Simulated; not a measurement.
# Zr3SiF2: what a guessed cell relaxes into, part 2 of 4

The task: take a trial cell of Zr3SiF2 to zero force and stress.

DFT PBE, scalar-relativistic, plane waves, PAW. Earlier steps stand in the parts before.

### 3 A loose first relaxation

The input, input.yaml:

```yaml
crystal:
  lattice:
    - [3.59956051, 0.0, 0.0]
    - [0.0, 3.59956051, 0.0]
    - [0.0, 0.0, 8.34126405]
  atoms:
    - { symbol: Zr, position: [0.0, 0.0, 0.66017402] }
    - { symbol: Zr, position: [0.0, 0.0, 0.33982598] }
    - { symbol: Zr, position: [0.0, 0.0, 0.0] }
    - { symbol: Si, position: [0.5, 0.5, 0.0] }
    - { symbol: F, position: [0.5, 0.0, 0.0] }
    - { symbol: F, position: [0.0, 0.5, 0.0] }
basis:
  ecutwfc: 420
kpoints:
  mp_grid: { grid: [6, 6, 2] }
hamiltonian:
  xc: pbe
scf:
  occupations: { method: gaussian, width: 0.1 }
  lower_state_search: "off"
output:
  forces: true
  stress: true
  eigenvalues: true
relax:
  adjacent_minimum: "off"
  f_tol: 0.04
  max_steps: 70
  cell: { stress_tol: 0.4 }
```

Launch:

```
> dft run input.yaml --threads 1 --pin off --max-ram 2560MiB --backend cpu --events-out ev --progress --plain --runs-dir out
```

The log of the run:

```text
Warning: RAYON_NUM_THREADS=1 ignored (pool sized by the plan → 1); use --threads N
Engine: dft, x86_64-unknown-linux-gnu
[... 5 set-up lines as earlier in the session ...]
  parameter kappa = 0.804
  parameter beta = 0.06672455060314922
  exchange = pbe_x(kappa = kappa, mu = beta*pi^2/3)
  correlation = pbe_c(beta = beta)
Crystal: 6 atoms, lattice volume = 108.076 Å³
Basis set: ecut = 420 eV, 2099 PW (Γ), exchange–correlation on 50×50×120 points (8 copies of the dense FFT grid, shifted against one another)
Bands: 33, of which v1, the nominal top of the filled ones, is band 27 counted from 1 (26 counted from 0)
[... 1 set-up line as earlier in the session ...]
Space group: P4/mmm (ITA 123), of the structure as read, at distance tolerance 4.8e-5 Å
k-points: 20 of 72
Non-local potential: Zr, projectors of the file, l = 0: 3, l = 1: 2, l = 2: 2, l = 3: 2
Non-local potential: Si, projectors of the file, l = 0: 2, l = 1: 2, l = 2: 2
Non-local potential: F, projectors of the file, l = 0: 2, l = 1: 2, l = 2: 1
PAW form: soft (Blöchl's): semilocal exchange-correlation on the pseudo side does not see the compensation charge
PAW one-centre angular grid: Zr, 590 points (default); XC on 64 Gauss nodes
PAW one-centre angular grid: Si, 110 points (default); XC on 64 Gauss nodes
PAW one-centre angular grid: F, 110 points (default); XC on 64 Gauss nodes
Initial density: superposition of atomic densities (neutral atoms: chi_scale 0, normalization atom), corrected by the library's trained network
Initial wavefunctions: pseudopotential atomic-orbital guess
Functional: x = pbe(κ = 0.804, μ = 0.2195149727645171), c = pbe(β = 0.06672455060314922)
SCF iter   1: F=—  HF=-14785.752523 eV  |F-HF|=—  |Δ(HF+E_count)|=         —  Δρ=2.85e-2  dr2=5.81e0  ethr=1.77e-3  ⟨swp⟩=5.1  Hψ=2768  notcnv=0
preconditioner: auto → Kerker (q_TF=auto, 2.430 Å⁻¹)  [metal: Δε(μ)=0.025 eV  Ē_g=7.782 eV  σ=0.100 eV  W_gap=0.14  n_scr=26 (ndim 8)  ℏωp=18.2 eV  f_vac=0.000  D(μ)=8.14/eV (n_scr^D=84)]
SCF iter   2: F=—  HF=-14785.455667 eV  |F-HF|=—  |Δ(HF+E_count)|=   2.97e-1  Δρ=1.22e-2  dr2=1.03e0  ethr=1.77e-3  ⟨swp⟩=2.0  Hψ=916  notcnv=0  defer=8
SCF iter   3: F=—  HF=-14785.388130 eV  |F-HF|=—  |Δ(HF+E_count)|=   6.75e-2  Δρ=4.13e-3  dr2=2.83e-2  ethr=1.77e-3  ⟨swp⟩=1.8  Hψ=731  notcnv=0  defer=8
SCF iter   4: F=—  HF=-14785.383484 eV  |F-HF|=—  |Δ(HF+E_count)|=   4.65e-3  Δρ=1.35e-3  dr2=2.89e-3  ethr=5.24e-5  ⟨swp⟩=2.0  Hψ=955  notcnv=0  defer=11
SCF iter   5: F=—  HF=-14785.383136 eV  |F-HF|=—  |Δ(HF+E_count)|=   3.48e-4  Δρ=5.49e-4  dr2=4.28e-4  ethr=5.35e-6  ⟨swp⟩=2.4  Hψ=987  notcnv=0  defer=11
SCF iter   6: F=—  HF=-14785.383106 eV  |F-HF|=—  |Δ(HF+E_count)|=   2.91e-5  Δρ=2.69e-4  dr2=7.65e-5  ethr=7.93e-7  ⟨swp⟩=2.6  Hψ=1185  notcnv=0  defer=11
SCF iter   7: F=—  HF=-14785.383288 eV  |F-HF|=—  |Δ(HF+E_count)|=   1.82e-4  Δρ=7.67e-5  dr2=6.43e-6  ethr=1.42e-7  ⟨swp⟩=2.1  Hψ=1138  notcnv=0  defer=12
SCF iter   8: F=—  HF=-14785.383288 eV  |F-HF|=—  |Δ(HF+E_count)|=   3.93e-7  Δρ=1.71e-5  dr2=4.02e-7  ethr=1.19e-8  ⟨swp⟩=2.2  Hψ=799  notcnv=0  defer=12
SCF iter   9: F=-14785.383288 eV  HF=-14785.383288 eV  |F-HF|=1.11e-8  |Δ(HF+E_count)|=   8.62e-8  Δρ=5.80e-6  dr2=3.24e-8  ethr=1.85e-10  ⟨swp⟩=8.0  Hψ=2660  notcnv=0
SCF 1 converged in 9 iterations: F = -14785.383288 eV  dr2 = 3.24e-8
relax step   1: F+E_penalty+E_count = -14785.38328849 eV  Δ(F+E_penalty+E_count) = +0.000e0 eV  max|allowed force component| = 7.523e-1 eV/Å  Δτ_max = 0.0000 Å  P = +62.381 GPa  Ω = 108.076 Å³  (9 SCF iters, dr2 threshold 1.00e-7 eV, accepted)
Crystal: 6 atoms, lattice volume = 119.457 Å³
Basis set: ecut = 420 eV, 2333 PW (Γ), exchange–correlation on 50×50×120 points (8 copies of the dense FFT grid, shifted against one another)
Initial density: handed on by an earlier stage of this run
Initial wavefunctions: those handed on with the density
SCF iter   1: F=—  HF=-14791.045321 eV  |F-HF|=—  |Δ(HF+E_count)|=         —  Δρ=3.72e-2  dr2=1.55e1  ethr=3.10e-3  ⟨swp⟩=7.7  Hψ=2720  notcnv=0
preconditioner: auto → Kerker (q_TF=auto, 2.390 Å⁻¹)  [metal: Δε(μ)=0.008 eV  Ē_g=7.908 eV  σ=0.100 eV  W_gap=0.05  n_scr=30 (ndim 8)  ℏωp=17.3 eV  f_vac=0.000  D(μ)=9.42/eV (n_scr^D=102)]
SCF iter   2: F=—  HF=-14790.491614 eV  |F-HF|=—  |Δ(HF+E_count)|=   5.54e-1  Δρ=1.87e-2  dr2=4.66e0  ethr=3.10e-3  ⟨swp⟩=1.2  Hψ=824  notcnv=0
SCF iter   3: F=—  HF=-14790.234668 eV  |F-HF|=—  |Δ(HF+E_count)|=   2.57e-1  Δρ=6.66e-3  dr2=4.71e-2  ethr=3.10e-3  ⟨swp⟩=2.0  Hψ=908  notcnv=0  defer=1
SCF iter   4: F=—  HF=-14790.227520 eV  |F-HF|=—  |Δ(HF+E_count)|=   7.15e-3  Δρ=2.22e-3  dr2=6.25e-3  ethr=8.71e-5  ⟨swp⟩=2.1  Hψ=1024  notcnv=0  defer=4
SCF iter   5: F=—  HF=-14790.226897 eV  |F-HF|=—  |Δ(HF+E_count)|=   6.23e-4  Δρ=8.60e-4  dr2=8.22e-4  ethr=1.16e-5  ⟨swp⟩=2.0  Hψ=902  notcnv=0  defer=4
SCF iter   6: F=—  HF=-14790.226816 eV  |F-HF|=—  |Δ(HF+E_count)|=   8.00e-5  Δρ=3.25e-4  dr2=1.70e-4  ethr=1.52e-6  ⟨swp⟩=2.0  Hψ=985  notcnv=0  defer=4
SCF iter   7: F=—  HF=-14790.227412 eV  |F-HF|=—  |Δ(HF+E_count)|=   5.96e-4  Δρ=8.23e-5  dr2=1.67e-5  ethr=3.15e-7  ⟨swp⟩=2.1  Hψ=1113  notcnv=0  defer=4
SCF iter   8: F=—  HF=-14790.227412 eV  |F-HF|=—  |Δ(HF+E_count)|=   2.97e-7  Δρ=2.45e-5  dr2=1.85e-6  ethr=3.09e-8  ⟨swp⟩=2.0  Hψ=770  notcnv=0  defer=4
SCF iter   9: F=-14790.227412 eV  HF=-14790.227412 eV  |F-HF|=2.05e-8  |Δ(HF+E_count)|=   1.36e-7  Δρ=6.10e-6  dr2=5.56e-8  ethr=1.11e-9  ⟨swp⟩=6.8  Hψ=2435  notcnv=0
SCF 2 converged in 9 iterations: F = -14790.227412 eV  dr2 = 5.56e-8
relax step   2: F+E_penalty+E_count = -14790.22741186 eV  Δ(F+E_penalty+E_count) = -4.844e0 eV  max|allowed force component| = 8.082e-1 eV/Å  Δτ_max = 0.0205 Å  P = +36.818 GPa  Ω = 119.457 Å³  energy of the carried Pulay correction = -1.508e-2 eV  (9 SCF iters, dr2 threshold 6.00e-7 eV, accepted)
Crystal: 6 atoms, lattice volume = 130.905 Å³
Basis set: ecut = 420 eV, 2589 PW (Γ), exchange–correlation on 50×50×120 points (8 copies of the dense FFT grid, shifted against one another)
SCF iter   1: F=—  HF=-14793.695933 eV  |F-HF|=—  |Δ(HF+E_count)|=         —  Δρ=2.85e-2  dr2=9.01e0  ethr=3.10e-3  ⟨swp⟩=7.4  Hψ=2632  notcnv=0
preconditioner: auto → Kerker (q_TF=auto, 2.354 Å⁻¹)  [metal: Δε(μ)=0.017 eV  Ē_g=7.252 eV  σ=0.100 eV  W_gap=0.10  n_scr=30 (ndim 8)  ℏωp=16.5 eV  f_vac=0.000  D(μ)=9.68/eV (n_scr^D=116)]
SCF iter   2: F=—  HF=-14793.353211 eV  |F-HF|=—  |Δ(HF+E_count)|=   3.43e-1  Δρ=1.29e-2  dr2=2.19e0  ethr=3.10e-3  ⟨swp⟩=1.1  Hψ=822  notcnv=0
SCF iter   3: F=—  HF=-14793.215104 eV  |F-HF|=—  |Δ(HF+E_count)|=   1.38e-1  Δρ=4.92e-3  dr2=5.93e-2  ethr=3.10e-3  ⟨swp⟩=1.4  Hψ=709  notcnv=0
SCF iter   4: F=—  HF=-14793.206953 eV  |F-HF|=—  |Δ(HF+E_count)|=   8.15e-3  Δρ=2.54e-3  dr2=5.12e-3  ethr=1.10e-4  ⟨swp⟩=2.3  Hψ=1099  notcnv=0  defer=2
SCF iter   5: F=—  HF=-14793.206005 eV  |F-HF|=—  |Δ(HF+E_count)|=   9.47e-4  Δρ=6.49e-4  dr2=6.06e-4  ethr=9.48e-6  ⟨swp⟩=2.0  Hψ=1064  notcnv=0  defer=2
SCF iter   6: F=—  HF=-14793.205999 eV  |F-HF|=—  |Δ(HF+E_count)|=   6.40e-6  Δρ=2.01e-4  dr2=1.67e-4  ethr=1.12e-6  ⟨swp⟩=2.2  Hψ=842  notcnv=0  defer=2
SCF iter   7: F=—  HF=-14793.206879 eV  |F-HF|=—  |Δ(HF+E_count)|=   8.80e-4  Δρ=7.64e-5  dr2=1.51e-5  ethr=3.09e-7  ⟨swp⟩=2.0  Hψ=1125  notcnv=0  defer=2
SCF iter   8: F=—  HF=-14793.206879 eV  |F-HF|=—  |Δ(HF+E_count)|=   5.06e-7  Δρ=2.55e-5  dr2=2.42e-6  ethr=2.79e-8  ⟨swp⟩=2.0  Hψ=770  notcnv=0  defer=2
SCF iter   9: F=-14793.206879 eV  HF=-14793.206879 eV  |F-HF|=1.61e-8  |Δ(HF+E_count)|=   2.31e-7  Δρ=7.60e-6  dr2=1.03e-7  ethr=1.11e-9  ⟨swp⟩=5.7  Hψ=2377  notcnv=0
the search or the solves at the SCF's close seem to have found levels that the self-consistency loop had missed (the run counts 1). By its estimate they hold under 1e-12 electrons; where the run keeps them, the occupations were computed again with them
SCF 3 converged in 9 iterations: F = -14793.206879 eV  dr2 = 1.03e-7
relax step   3: F+E_penalty+E_count = -14793.20687949 eV  Δ(F+E_penalty+E_count) = -2.979e0 eV  max|allowed force component| = 8.670e-1 eV/Å  Δτ_max = 0.0417 Å  P = +19.480 GPa  Ω = 130.905 Å³  energy of the carried Pulay correction = -2.880e-2 eV  (9 SCF iters, dr2 threshold 6.00e-7 eV, accepted)
[... from here on, the SCF cycles and remarks between the steps are left out ...]
relax step   4: F+E_penalty+E_count = -14794.80120546 eV  Δ(F+E_penalty+E_count) = -1.594e0 eV  max|allowed force component| = 1.388e-1 eV/Å  Δτ_max = 0.0838 Å  P = +9.178 GPa  Ω = 140.929 Å³  energy of the carried Pulay correction = -3.980e-2 eV  (10 SCF iters, dr2 threshold 6.00e-7 eV, accepted)
relax step   5: F+E_penalty+E_count = -14795.24020318 eV  Δ(F+E_penalty+E_count) = -4.390e-1 eV  max|allowed force component| = 1.277e-2 eV/Å  Δτ_max = 0.0045 Å  P = +0.897 GPa  Ω = 152.227 Å³  energy of the carried Pulay correction = -5.120e-2 eV  (10 SCF iters, dr2 threshold 6.00e-7 eV, accepted)
relax step   6: F+E_penalty+E_count = -14795.18994194 eV  Δ(F+E_penalty+E_count) = +5.026e-2 eV  max|allowed force component| = 1.514e-1 eV/Å  Δτ_max = 0.0534 Å  P = +1.416 GPa  Ω = 148.364 Å³  energy of the carried Pulay correction = -4.741e-2 eV  (11 SCF iters, dr2 threshold 6.00e-7 eV, rejected (line search))
relax step   7: F+E_penalty+E_count = -14795.26905819 eV  Δ(F+E_penalty+E_count) = -2.886e-2 eV  max|allowed force component| = 1.709e-2 eV/Å  Δτ_max = 0.0134 Å  P = -0.046 GPa  Ω = 152.808 Å³  energy of the carried Pulay correction = -5.176e-2 eV  (11 SCF iters, accepted)
relax step   8: F+E_penalty+E_count = -14795.98392920 eV  Δ(F+E_penalty+E_count) = -7.149e-1 eV  max|allowed force component| = 3.661e-2 eV/Å  Δτ_max = 0.0000 Å  P = +4.902 GPa  Ω = 152.808 Å³  stress off target by 6.45e0 GPa  SCF on the basis re-selected at this cell (its energy is not comparable with the rows above)  (8 SCF iters)
relax step   9: F+E_penalty+E_count = -14796.16270189 eV  Δ(F+E_penalty+E_count) = -1.788e-1 eV  max|allowed force component| = 5.783e-2 eV/Å  Δτ_max = 0.0078 Å  P = +2.098 GPa  Ω = 160.143 Å³  energy of the carried Pulay correction = -8.505e-3 eV  (9 SCF iters, dr2 threshold 6.00e-7 eV, accepted)
relax step  10: F+E_penalty+E_count = -14796.19686094 eV  Δ(F+E_penalty+E_count) = -3.416e-2 eV  max|allowed force component| = 2.365e-2 eV/Å  Δτ_max = 0.0033 Å  P = -0.366 GPa  Ω = 168.267 Å³  energy of the carried Pulay correction = -2.301e-2 eV  (9 SCF iters, dr2 threshold 6.00e-7 eV, accepted)
relax step  11: F+E_penalty+E_count = -14796.20222664 eV  Δ(F+E_penalty+E_count) = -5.366e-3 eV  max|allowed force component| = 4.014e-2 eV/Å  Δτ_max = 0.0014 Å  P = -0.014 GPa  Ω = 166.843 Å³  energy of the carried Pulay correction = -2.005e-2 eV  (8 SCF iters, dr2 threshold 6.00e-7 eV, accepted)
relax step  12: F+E_penalty+E_count = -14796.20235071 eV  Δ(F+E_penalty+E_count) = -1.241e-4 eV  max|allowed force component| = 4.989e-3 eV/Å  Δτ_max = 0.0016 Å  P = +0.008 GPa  Ω = 166.843 Å³  energy of the carried Pulay correction = -2.002e-2 eV  (7 SCF iters, dr2 threshold 1.01e-7 eV, accepted)
iter 1 solved again at ethr=4.34e-7 eV; its pass at ethr=3.10e-3 eV (dr2=2.34e-4 eV) is discarded
SCF iter   1: F=—  HF=-14796.225421 eV  |F-HF|=—  |Δ(HF+E_count)|=         —  Δρ=6.70e-4  dr2=1.30e-4  ethr=4.34e-7  ⟨swp⟩=3.5  Hψ=4388  notcnv=0
preconditioner: auto → LDOS  [metal: Δε(μ)=0.018 eV  Ē_g=5.568 eV  σ=0.100 eV  W_gap=0.10  n_scr=36 (ndim 8)  ℏωp=14.7 eV  f_vac=0.022  D(μ)=10.49/eV (n_scr^D=116)  β→1.0]
SCF iter   2: F=—  HF=-14796.225899 eV  |F-HF|=—  |Δ(HF+E_count)|=   4.78e-4  Δρ=2.89e-4  dr2=6.43e-5  ethr=2.40e-7  ⟨swp⟩=2.0  Hψ=1088  notcnv=0
SCF iter   3: F=—  HF=-14796.225797 eV  |F-HF|=—  |Δ(HF+E_count)|=   1.03e-4  Δρ=5.08e-5  dr2=7.39e-6  ethr=1.19e-7  ⟨swp⟩=2.2  Hψ=1084  notcnv=0
SCF iter   4: F=—  HF=-14796.225803 eV  |F-HF|=—  |Δ(HF+E_count)|=   6.74e-6  Δρ=2.03e-5  dr2=6.90e-7  ethr=1.37e-8  ⟨swp⟩=1.0  Hψ=660  notcnv=0
SCF iter   5: F=—  HF=-14796.225802 eV  |F-HF|=—  |Δ(HF+E_count)|=   1.89e-6  Δρ=7.54e-6  dr2=9.30e-8  ethr=1.28e-9  ⟨swp⟩=2.0  Hψ=931  notcnv=0
SCF iter   6: F=—  HF=-14796.225802 eV  |F-HF|=—  |Δ(HF+E_count)|=   1.01e-9  Δρ=4.10e-6  dr2=8.30e-8  ethr=1.72e-10  ⟨swp⟩=2.0  Hψ=1118  notcnv=0
SCF iter   7: F=—  HF=-14796.225802 eV  |F-HF|=—  |Δ(HF+E_count)|=   3.38e-9  Δρ=2.33e-6  dr2=2.14e-8  ethr=1.54e-10  ⟨swp⟩=1.0  Hψ=660  notcnv=0
SCF iter   8: F=-14796.225801 eV  HF=-14796.225801 eV  |F-HF|=2.61e-9  |Δ(HF+E_count)|=  6.62e-10  Δρ=7.31e-7  dr2=3.04e-9  ethr=7.11e-12  ⟨swp⟩=3.7  Hψ=2264  notcnv=0
SCF 13 converged in 8 iterations: F = -14796.225801 eV  dr2 = 3.04e-9
relax step  13: F+E_penalty+E_count = -14796.22580150 eV  Δ(F+E_penalty+E_count) = -2.345e-2 eV  max|allowed force component| = 3.225e-3 eV/Å  Δτ_max = 0.0000 Å  P = +0.073 GPa  Ω = 166.843 Å³  stress off target by 9.61e-2 GPa  SCF on the basis re-selected at this cell (its energy is not comparable with the rows above)  (8 SCF iters)
basis re-selected at this cell: Δ(F+E_penalty+E_count) = -2.345e-2 eV, ΔP = +0.065 GPa vs the last step (what re-selecting the basis moved, of the pressure what is left beyond the Pulay correction that the steps carried, after the strain that the cell walked since its last selection, with what the two solves' SCF thresholds leave and, on support functions, any second-order correction that the steps lacked; it is no measure of the basis error at this ecutwfc). This SCF's stress stands 9.61e-2 GPa from its target on what of the cell is left free (relax.cell.stress_tol is 4.00e-1 GPa) and its largest allowed force component is 3.23e-3 eV/Å (relax.f_tol is 4.00e-2 eV/Å): within both
SCF converged after 8 iterations
Free energy (F): -14796.225801 eV
Harris-Foulkes:  -14796.225801 eV  (|F-HF|=2.61e-9)
Internal energy: -14796.173446 eV  (E = F + TS)
E sigma→0 (E₀):  -14796.199624 eV
Entropy (-TS):   -0.052356 eV (-8.726 meV/atom)
Fermi energy:    6.469721 eV
--- Per-component energies (eV) ---
  E_band       = -665.868339
  E_kinetic    = 1446.305506
  E_local      = -5419.949157  (includes V_loc(G=0)·N_el)
  E_nonlocal   = 421.049979
  E_hartree    = 2038.327608
  E_xc         = -691.827307
  E_vxc        = -813.432721  (∫ρ·V_xc dr)
  E_paw        = -9776.389783  (= ΣΔE_a)
  E_vpaw       = -376.499782  (= ΣTr[D̂ρ^β])
  E_aug_tail   = 0.004185  (compensation charges beyond the density's cutoff)
  E_ewald      = -2813.694476
  E_smearing   = -0.052356  (= −TS)
  E_closure    = -0.000000  (closes the sum)
  Σ components = -14796.225801   (vs F -14796.225801, Δ=0.00e0)
--- Forces (eV/Å), atoms counted from 1 ---
  atom   1  Zr     0.00000000     0.00000000     0.00322502
  atom   2  Zr    -0.00000000    -0.00000000    -0.00322502
  atom   3  Zr    -0.00000000    -0.00000000     0.00000000
  atom   4  Si    -0.00000000     0.00000000     0.00000000
  atom   5  F     -0.00000000    -0.00000000     0.00000000
  atom   6  F      0.00000000     0.00000000     0.00000000
  max |Σ_I F_I| component: 4.34e-19 eV/Å
--- Stress (GPa, compression-positive) ---
        0.096104       0.000000       0.000000
        0.000000       0.096104      -0.000000
        0.000000      -0.000000       0.026547
  P = ⅓ Tr σ = 0.0729 GPa (0.729 kbar)
--- Band table (eV; the first three rows and the last of 20) ---
  k-point 0: bands = ["-43.4411", "-42.6012", "-42.1369", "-21.6923", "-21.6923", "-21.3723", "-21.3123", "-20.7454", "-20.7454", "-20.3959", "-20.3959", "-20.1820", "-20.0422", "-18.9610", "-2.7097", "-2.7097", "-1.4038", "-1.4038", "-1.3296", "-0.8090", "-0.3944", "3.8951", "5.0189", "5.3227", "6.1155", "6.2216", "6.2216", "6.2525", "6.3201", "6.3201", "7.7771", "7.8852", "8.3409"]
  k-point 1: bands = ["-43.4407", "-42.6029", "-42.1356", "-21.6920", "-21.6920", "-21.6268", "-20.9992", "-20.7470", "-20.7470", "-20.3946", "-20.3946", "-20.1829", "-20.0422", "-19.0244", "-2.7094", "-2.7094", "-1.4036", "-1.4036", "-1.3382", "-0.8091", "-0.3818", "4.0279", "5.2477", "5.5631", "5.5631", "6.1243", "6.2118", "6.3047", "7.0894", "7.1774", "7.6000", "7.6000", "7.6412"]
  k-point 2: bands = ["-43.4406", "-42.6011", "-42.1368", "-21.9127", "-21.6914", "-21.3719", "-21.3115", "-20.7492", "-20.7451", "-20.3987", "-20.3957", "-20.1203", "-19.8107", "-18.9609", "-3.0111", "-2.7342", "-1.8694", "-1.4441", "-1.3186", "-0.8630", "0.2880", "4.0414", "5.0881", "5.3318", "6.0553", "6.2348", "6.2752", "6.3644", "6.3826", "6.5462", "7.7452", "7.8799", "8.4222"]
  k-point 19: bands = ["-43.4364", "-42.6021", "-42.1349", "-22.3478", "-22.3478", "-21.6221", "-20.9956", "-20.7600", "-20.7600", "-20.4050", "-20.4050", "-19.1529", "-19.1529", "-19.0234", "-4.8854", "-2.9573", "-2.7092", "-1.5594", "-1.2157", "-1.2157", "3.5458", "5.2928", "5.5288", "5.5288", "5.8484", "6.1816", "6.1816", "6.2115", "7.1272", "7.2827", "7.2827", "7.8613", "8.1694"]
--- Relaxed structure (11 steps of the walk, 10 accepted, 2 SCFs on fresh bases) ---
  F+E_penalty+E_count = -14796.22580150 eV   max|allowed force component| = 3.225e-3 eV/Å   (the final SCF, on the basis selected at the relaxed cell)
  cell:  # Å, volume = 166.8431 Å³
    - [4.475761132495652, 2.838012474536296e-33, 1.5496930737209155e-32]
    - [2.2558560695032096e-33, 4.475761132495652, 2.71066631612292e-33]
    - [3.8271831900375695e-32, 6.281428922060834e-33, 8.32864929317666]
  atoms:
    - { symbol: Zr, position: [2.0728974196151052e-33, 6.06433203001489e-36, 0.6431651932940392] }
    - { symbol: Zr, position: [3.0048386562162603e-33, 6.482336607204892e-36, 0.356834806705961] }
    - { symbol: Zr, position: [-5.911864866138331e-34, -4.7205126275641264e-35, -1.2025617540565517e-36] }
    - { symbol: Si, position: [0.5, 0.5, -5.531784068660107e-36] }
    - { symbol: F, position: [0.5, 3.493930446372097e-35, 4.569734665414789e-36] }
    - { symbol: F, position: [-1.4100737816329252e-33, 0.5, 4.569734665414896e-36] }
```

It took 2.3 min on 1 thread of AMD EPYC 7R43 (Zen 3), shared host; peak memory 0.48 GiB.

The steps of the relaxation:

```
step  energy from step 1 (eV/cell)  largest force component (eV/Å)  pressure (GPa)  volume (Å³)
   1                        0.0000                          0.7523           62.38       108.08
   2                       -4.8441                          0.8082           36.82       119.46
   3                       -7.8236                          0.8670           19.48       130.90
   4                       -9.4179                          0.1388            9.18       140.93
   5                       -9.8569                          0.0128            0.90       152.23
   6                       -9.8067                          0.1514            1.42       148.36
   7                       -9.8858                          0.0171           -0.05       152.81
   8                      -10.6006                          0.0366            4.90       152.81
   9                      -10.7794                          0.0578            2.10       160.14
  10                      -10.8136                          0.0236           -0.37       168.27
  11                      -10.8189                          0.0401           -0.01       166.84
  12                      -10.8191                          0.0050            0.01       166.84
  13                      -10.8425                          0.0032            0.07       166.84
```

Step 1 is the start. Steps 8, 13 each repeat the geometry before them on a plane-wave basis chosen anew, so the energy can jump there without any move. Step 6 was tried and not accepted.

|  | before | after | change |
| --- | --- | --- | --- |
| a (Å) | 3.600 | 4.476 | +24.3 % |
| b (Å) | 3.600 | 4.476 | +24.3 % |
| c (Å) | 8.341 | 8.329 | -0.2 % |
| volume (Å³/atom) | 18.01 | 27.81 | +54.4 % |
| shortest distance (Å) | 1.800 | 2.238 | +24.3 % |
| space group (0.01 Å) | P4/mmm | P4/mmm | same |

Forces and stress were held to the start's 16 operations: a distortion of lower symmetry was not tested.

### 4 Spin check on a coarse mesh

The input, input.yaml:

```yaml
crystal:
  lattice:
    - [4.4757611325, 0.0, 0.0]
    - [0.0, 4.4757611325, 0.0]
    - [0.0, 0.0, 8.3286492932]
  atoms:
    - { symbol: Zr, position: [0.0, 0.0, 0.6431651933], spin: 1.0 }
    - { symbol: Zr, position: [0.0, 0.0, 0.3568348067], spin: 1.0 }
    - { symbol: Zr, position: [0.0, 0.0, 0.0], spin: 1.0 }
    - { symbol: Si, position: [0.5, 0.5, 0.0] }
    - { symbol: F, position: [0.5, 0.0, 0.0] }
    - { symbol: F, position: [0.0, 0.5, 0.0] }
basis:
  ecutwfc: 420
kpoints:
  mp_grid: { grid: [4, 4, 2] }
hamiltonian:
  xc: pbe
scf:
  occupations: { method: gaussian, width: 0.1 }
  lower_state_search: "off"
output:
  forces: true
  stress: true
  eigenvalues: true
  populations: true
magnetization:
  spin_polarized: true
```

Launch:

```
> dft run input.yaml --threads 1 --pin off --max-ram 2560MiB --backend cpu --events-out ev --progress --plain --runs-dir out
```

The log of the run, cut to the lines that bear on the results:

```text
[...]
SCF converged after 20 iterations
Magnetization: 1.2819 μB (27.6410 up, 26.3590 down)
Absolute magnetization: 1.4203 μB (∫|ρ↑−ρ↓|, with the PAW one-centre terms)
Spin contamination: 0.0551 ħ² per cell (⟨S²⟩ above its minimum at these occupations)
[...]
        0.000000       0.535098      -0.000000
        0.000000      -0.000000       0.106551
  P = ⅓ Tr σ = 0.3922 GPa (3.922 kbar)
--- Band table (eV; the first three rows and the last of 24) ---
[...]
--- Löwdin populations: 6 sites ---
  site symbol       q [e]    m [muB]
     0     Zr     11.8158     0.0448
     1     Zr     11.8158     0.0448
     2     Zr     11.4055     1.0168
     3     Si      3.9056     0.0697
     4      F      7.3905     0.0364
     5      F      7.3905     0.0364
  spilling = 0.005116 (of n_electrons = 54.000000)
```

Wall time 31 s (1 thread of AMD EPYC 7R43 (Zen 3), shared host); peak memory 0.53 GiB.

Site by site:

| atom | moment in the atom's sphere (μB) | Löwdin electrons |
| --- | --- | --- |
| Zr1 | 0.01 | 11.82 |
| Zr2 | 0.01 | 11.82 |
| Zr3 | 0.41 | 11.41 |
| Si4 | 0.03 | 3.91 |
| F5 | 0.05 | 7.39 |
| F6 | 0.05 | 7.39 |

The Löwdin counts miss 0.28 of the 54 electrons, which the atomic orbitals do not span, so they are no charges.

The same cell is solved with trial moments on Zr. The largest site moment that stays is 0.41 μB and the cell's total 1.28 μB. The workflow keeps spin only above 0.25 μB on a site, so spin is kept from here on.

(Continued in part 3 of 4.)
